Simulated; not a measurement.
# AlGaAs2 (ordered alloy on rocksalt lattice): the dielectric function from several functionals, part 2 of 2

How does AlGaAs2 (ordered alloy on rocksalt lattice) absorb light if electrons and holes don't interact? Plan: optics with PBE on 6×6×4; optics with r2SCAN on 6×6×4; optics with LDA on 6×6×4.

Plane waves, PAW; no local fields, no excitons. The steps go on from the part before.

### Step 4. Optics, LDA

input.yaml

```yaml
crystal:
  lattice:
    - [3.7467262915, 0.0, 0.0]
    - [0.0, 3.7467262915, 0.0]
    - [0.0, 0.0, 5.2999953507]
  atoms:
    - { symbol: Al, position: [0.0, 0.0, 0.0] }
    - { symbol: As, position: [0.0, 0.0, 0.5] }
    - { symbol: Ga, position: [0.5, 0.5, 0.5] }
    - { symbol: As, position: [0.5, 0.5, 0.0] }
kpoints:
  mp_grid: { grid: [6, 6, 4] }
hamiltonian:
  xc: lda
scf:
  occupations: { method: fermi_dirac, width: 0.02 }
output:
  optics: { e_range: [0, 12], de: 0.05, sigma: 0.1, bands: auto }
```

Command:

```sh
dft run input.yaml --threads 4 --pin off --max-ram 3686MiB --backend cpu --events-out ev --progress --plain --runs-dir out
```

Output:

```text
Warning: RAYON_NUM_THREADS=4 ignored (pool sized by the plan → 4); use --threads N
Engine: dft, x86_64-unknown-linux-gnu
Pseudopotentials: kind: paw
Pseudopotential: Al, paw, valence charge 3, recommended cutoff 420 eV (normal), Al.paw
Pseudopotential: As, paw, valence charge 15, recommended cutoff 420 eV (normal), As.paw
Pseudopotential: Ga, paw, valence charge 13, recommended cutoff 420 eV (normal), Ga.paw
Functional definition: SPW92
  exchange = slater_x
  correlation = pw_c
Crystal: 4 atoms, lattice volume = 74.401 Å³
Basis set: ecut = 420 eV, 1465 PW (Γ)
Bands: 28, of which v1, the nominal top of the filled ones, is band 23 counted from 1 (22 counted from 0)
Symmetry: 16 space group operations
Space group: P4/mmm (ITA 123), of the structure as read, at distance tolerance 4.2e-5 Å
k-points: 30 of 144
Non-local potential: Al, projectors of the file, l = 0: 2, l = 1: 2, l = 2: 1
Non-local potential: As, projectors of the file, l = 0: 2, l = 1: 2, l = 2: 3, l = 3: 1
Non-local potential: Ga, projectors of the file, l = 0: 2, l = 1: 2, l = 2: 3, l = 3: 1
PAW form: soft (Blöchl's): semilocal exchange-correlation on the pseudo side does not see the compensation charge
PAW frozen core: Al, regenerated for the run's functional, and the local potential with it (the file was generated under x = pbe(κ = 0.804, μ = 0.2195149727645171), c = pbe(β = 0.06672455060314922))
PAW frozen core: As, regenerated for the run's functional, and the local potential with it (the file was generated under x = pbe(κ = 0.804, μ = 0.2195149727645171), c = pbe(β = 0.06672455060314922))
PAW frozen core: Ga, regenerated for the run's functional, and the local potential with it (the file was generated under x = pbe(κ = 0.804, μ = 0.2195149727645171), c = pbe(β = 0.06672455060314922))
PAW one-centre angular grid: Al, 110 points (default); XC on 64 Gauss nodes
PAW one-centre angular grid: As, 590 points (default); XC on 64 Gauss nodes
PAW one-centre angular grid: Ga, 590 points (default); XC on 64 Gauss nodes
Initial density: superposition of atomic densities (neutral atoms: chi_scale 0, normalization atom), corrected by the library's trained network
Initial wavefunctions: pseudopotential atomic-orbital guess
Functional: x = slater, c = lda
SCF iter   1: F=—  HF=-13767.787484 eV  |F-HF|=—  |Δ(HF+E_count)|=         —  Δρ=6.10e-3  dr2=2.27e-2  ethr=1.77e-3  ⟨swp⟩=6.5  Hψ=3603  notcnv=0
preconditioner: auto → Kerker (q_TF=auto, 2.518 Å⁻¹)  [metal: Δε(μ)=0.047 eV  Ē_g=12.549 eV  σ=0.020 eV  W_gap=0.43  n_scr=20 (ndim 8)  ℏωp=22.0 eV  f_vac=0.000  D(μ)=2.80/eV (n_scr^D=20)]
SCF iter   2: F=—  HF=-13767.781569 eV  |F-HF|=—  |Δ(HF+E_count)|=   5.92e-3  Δρ=3.41e-3  dr2=8.78e-3  ethr=4.93e-5  ⟨swp⟩=2.1  Hψ=1254  notcnv=0  defer=17
SCF iter   3: F=—  HF=-13767.779278 eV  |F-HF|=—  |Δ(HF+E_count)|=   2.29e-3  Δρ=6.60e-4  dr2=6.04e-4  ethr=1.91e-5  ⟨swp⟩=2.0  Hψ=1133  notcnv=0  defer=18
SCF iter   4: F=—  HF=-13767.778950 eV  |F-HF|=—  |Δ(HF+E_count)|=   3.28e-4  Δρ=3.39e-4  dr2=1.12e-4  ethr=1.31e-6  ⟨swp⟩=2.0  Hψ=1504  notcnv=0  defer=18
SCF iter   5: F=—  HF=-13767.778917 eV  |F-HF|=—  |Δ(HF+E_count)|=   3.29e-5  Δρ=1.03e-4  dr2=6.22e-6  ethr=2.44e-7  ⟨swp⟩=2.0  Hψ=1207  notcnv=0  defer=18
SCF iter   6: F=—  HF=-13767.778901 eV  |F-HF|=—  |Δ(HF+E_count)|=   1.61e-5  Δρ=4.40e-5  dr2=1.52e-6  ethr=1.35e-8  ⟨swp⟩=2.0  Hψ=1359  notcnv=0  defer=18
SCF iter   7: F=—  HF=-13767.778903 eV  |F-HF|=—  |Δ(HF+E_count)|=   2.47e-6  Δρ=2.03e-5  dr2=4.81e-7  ethr=3.30e-9  ⟨swp⟩=2.3  Hψ=1396  notcnv=0  defer=18
SCF iter   8: F=—  HF=-13767.778903 eV  |F-HF|=—  |Δ(HF+E_count)|=   7.86e-8  Δρ=5.08e-6  dr2=1.74e-8  ethr=1.05e-9  ⟨swp⟩=2.9  Hψ=1491  notcnv=0  defer=18
SCF iter   9: F=—  HF=-13767.778903 eV  |F-HF|=—  |Δ(HF+E_count)|=  6.89e-10  Δρ=1.68e-6  dr2=3.42e-9  ethr=3.79e-11  ⟨swp⟩=2.0  Hψ=1368  notcnv=0  defer=18
SCF iter  10: F=—  HF=-13767.778903 eV  |F-HF|=—  |Δ(HF+E_count)|=   2.19e-9  Δρ=6.02e-7  dr2=2.37e-10  ethr=7.43e-12  ⟨swp⟩=2.0  Hψ=1363  notcnv=0  defer=18
SCF iter  11: F=—  HF=-13767.778903 eV  |F-HF|=—  |Δ(HF+E_count)|=  2.55e-11  Δρ=1.81e-7  dr2=1.83e-11  ethr=1.00e-12  ⟨swp⟩=1.2  Hψ=954  notcnv=0  defer=18
SCF iter  12: F=-13767.778903 eV  HF=-13767.778903 eV  |F-HF|=1.82e-12  |Δ(HF+E_count)|=  7.28e-12  Δρ=3.28e-8  dr2=1.17e-12  ethr=1.00e-12  ⟨swp⟩=4.8  Hψ=2083  notcnv=0
SCF 1 converged in 12 iterations: F = -13767.778903 eV  dr2 = 1.17e-12
NSCF: frozen V_eff on 30 k-points
Optics k sum: 0 of 30 k-points
[...]
output.optics: what the bands over the 105 summed would add to eps1, eps2 and the energy-loss function is held between a lower and an upper bound (5 Lanczos steps). eps1, eps2 and their loss function (loss_summed_bands) are given on every row as the summed bands alone make them. Along an axis, on a row where the two bounds hold the loss function to about 1 % of the greater of itself and 0.5 % of |1/eps|, its cell (loss_completed) is given, with the completed eps1 and eps2 that it is formed of (a cell that is left empty reads nan in the table and null in the record). The two bounds hold it so along every axis on all 240 rows up to 12.000 eV. The run works to bound the rows up to 37.978 eV and no higher ones: a peak of the loss function over that energy may be left empty with no warning. To have the run work for it, set output.optics.bands.spectra_wanted_up_to to a higher energy. perfect_screening_sum, loss_f_sum_n_eff and, beside carriers, perfect_screening_limit are those of loss_summed_bands: over the bounded function the two sums would run over rows that are not all bounded, and lack what the bands left out lay past the top of the energy grid. Bounded is said of the bands left out alone, which are those that the basis at basis.ecutwfc holds: it says nothing of that cutoff, of the k-point mesh, of what the sum inside its cells errs by (eps2_relative_error), of the factors of all_electron_strengths, nor of how far the SCF is converged. The bands left out are taken at the k-points, and what their mean over the points' cells stands off that by is in neither bound: the run's estimate of it, which the test of a row counts in, is 0.01 % of |eps| at the most among the values given; where the mean stood off by over 0.5 % the points' spread read 0.1 to 3 times that
SCF converged after 12 iterations
Free energy (F): -13767.778903 eV
Harris-Foulkes:  -13767.778903 eV  (|F-HF|=1.82e-12)
Internal energy: -13767.775390 eV  (E = F + TS)
E sigma→0 (E₀):  -13767.777147 eV
Entropy (-TS):   -0.003513 eV (-0.878 meV/atom)
Fermi energy:    9.864754 eV
--- Per-component energies (eV) ---
  E_band       = -487.824974
  E_kinetic    = 347.327682
  E_local      = -5535.793641  (includes V_loc(G=0)·N_el)
  E_nonlocal   = -894.239468
  E_hartree    = 2902.916417
  E_xc         = -267.281109
  E_vxc        = -248.610974  (∫ρ·V_xc dr)
  E_paw        = -5862.223188  (= ΣΔE_a)
  E_vpaw       = 37.658697  (= ΣTr[D̂ρ^β])
  E_aug_tail   = -0.000087  (compensation charges beyond the density's cutoff)
  E_ewald      = -4464.416652
  E_core_change = 5.934657  (= ΣΔE_core)
  E_smearing   = -0.003513  (= −TS)
  E_closure    = -0.000000  (closes the sum)
  Σ components = -13767.778903   (vs F -13767.778903, Δ=0.00e0)
--- Band table (eV; the first three rows and the last of 30) ---
  k-point 0: bands = ["-25.6272", "-25.6203", "-25.5857", "-25.5837", "-25.5837", "-25.4015", "-25.3826", "-25.3826", "-25.3764", "-25.3663", "-5.1642", "-5.0635", "-5.0604", "-5.0173", "-5.0173", "-3.5232", "-0.3917", "4.0775", "6.7720", "7.1929", "7.1929", "9.9160", "9.9160", "9.9361", "10.8055", "12.7199", "16.4869", "16.4869"]
  k-point 1: bands = ["-25.6272", "-25.6203", "-25.5856", "-25.5837", "-25.5837", "-25.4014", "-25.3826", "-25.3826", "-25.3764", "-25.3663", "-5.1547", "-5.0635", "-5.0604", "-5.0182", "-5.0182", "-3.2377", "-1.1683", "4.8915", "7.4070", "7.4723", "7.4723", "8.3530", "9.3209", "9.3209", "12.9571", "12.9892", "14.5126", "15.5448"]
  k-point 2: bands = ["-25.6272", "-25.6203", "-25.5856", "-25.5837", "-25.5837", "-25.4012", "-25.3826", "-25.3826", "-25.3764", "-25.3663", "-5.1458", "-5.0634", "-5.0604", "-5.0191", "-5.0191", "-2.5019", "-2.2804", "6.0871", "6.4192", "8.1750", "8.1750", "8.3519", "8.3519", "10.1663", "10.6682", "13.4822", "14.5434", "16.6094"]
  k-point 29: bands = ["-25.6291", "-25.6157", "-25.5843", "-25.5843", "-25.5838", "-25.3994", "-25.3833", "-25.3833", "-25.3784", "-25.3616", "-5.2181", "-5.0694", "-5.0336", "-5.0336", "-4.9988", "-0.3564", "-0.1322", "3.9580", "4.9985", "5.1592", "5.1592", "5.2956", "5.2956", "12.3960", "12.5195", "13.9516", "14.1486", "16.7733"]
```

It took 1.9 min on 4 threads of Intel Xeon Platinum 8488C (Sapphire Rapids), shared host; peak memory 1.1 GiB.

From the head of optics.tsv:

```
# eps2_relative_error = 0.0029
# drude_weight_relative_error = 0.0613
# drude_damping_ev = 0e0
# drude_plasma_energy_squared_ev2(xx yy zz xy xz yz) = 50.729512 50.729512 49.378228 -0.000000 0.000000 0.000000
# drude_plasma_energy_ev(xx yy zz) = 7.122465 7.122465 7.026964
# f_sum_n_eff(xx yy zz) = 23.010338 23.010338 23.074174 of n_electrons = 46.000000
# n_bands = 105
# n_bands_set_by = photon_energy
# valid_up_to_ev = 49.006541
```

The dielectric function from optics.tsv (yy equals xx), one row in 15 (narrow peaks fall between the rows):

```csv
E (eV),ε₂ xx,ε₂ zz,ε₁ xx,ε₁ zz
0.05,89.17,112.02,-19990.00,-19468.00
0.80,17.74,47.46,-83.81,-94.45
1.55,2.56,4.44,6.47,5.18
2.30,42.14,34.36,-4.32,-1.07
3.05,19.11,20.20,-11.74,-14.20
3.80,12.07,11.68,-11.28,-11.20
4.55,8.59,8.67,-7.62,-7.57
5.30,5.18,4.54,-6.13,-5.31
6.05,6.37,7.06,-5.05,-5.60
6.80,3.92,3.94,-5.38,-5.53
7.55,2.58,2.60,-4.31,-4.42
8.30,1.77,1.79,-3.46,-3.51
9.05,1.29,1.25,-2.76,-2.77
9.80,0.99,0.98,-2.14,-2.14
10.55,0.82,0.83,-1.68,-1.69
11.30,0.67,0.70,-1.34,-1.38
```

Tallest peaks of ε₂ (mean of the periodic axes): 213.6 at 0.20 eV, 42.1 at 1.95 eV, 39.9 at 2.25 eV. The bands are partly filled, so the low end hangs on the mesh and the damping.

### Step 5. Comparison

```tsv
level	mesh	tallest peak of ε₂	time
PBE	6×6×4	204.4 at 0.20 eV	1.9 min
r2SCAN	6×6×4	165.8 at 0.15 eV	2.3 min
LDA	6×6×4	213.6 at 0.20 eV	1.9 min
```

### Step 6. Results

This closing draws on all 2 parts.

| quantity | value |
| --- | --- |
| tallest peak of ε₂, PBE | 204.4 at 0.20 eV |
| tallest peak of ε₂, r2SCAN | 165.8 at 0.15 eV |
| tallest peak of ε₂, LDA | 213.6 at 0.20 eV |

What this shows: The bands overlap (by 3.0 to 3.2 eV on the mesh), so no ε∞ is quoted there; free carriers add a Drude term, which without damping shows in ε₁ alone. For such bands the peaks and the Drude weight on a 6×6×4 mesh aren't converged.
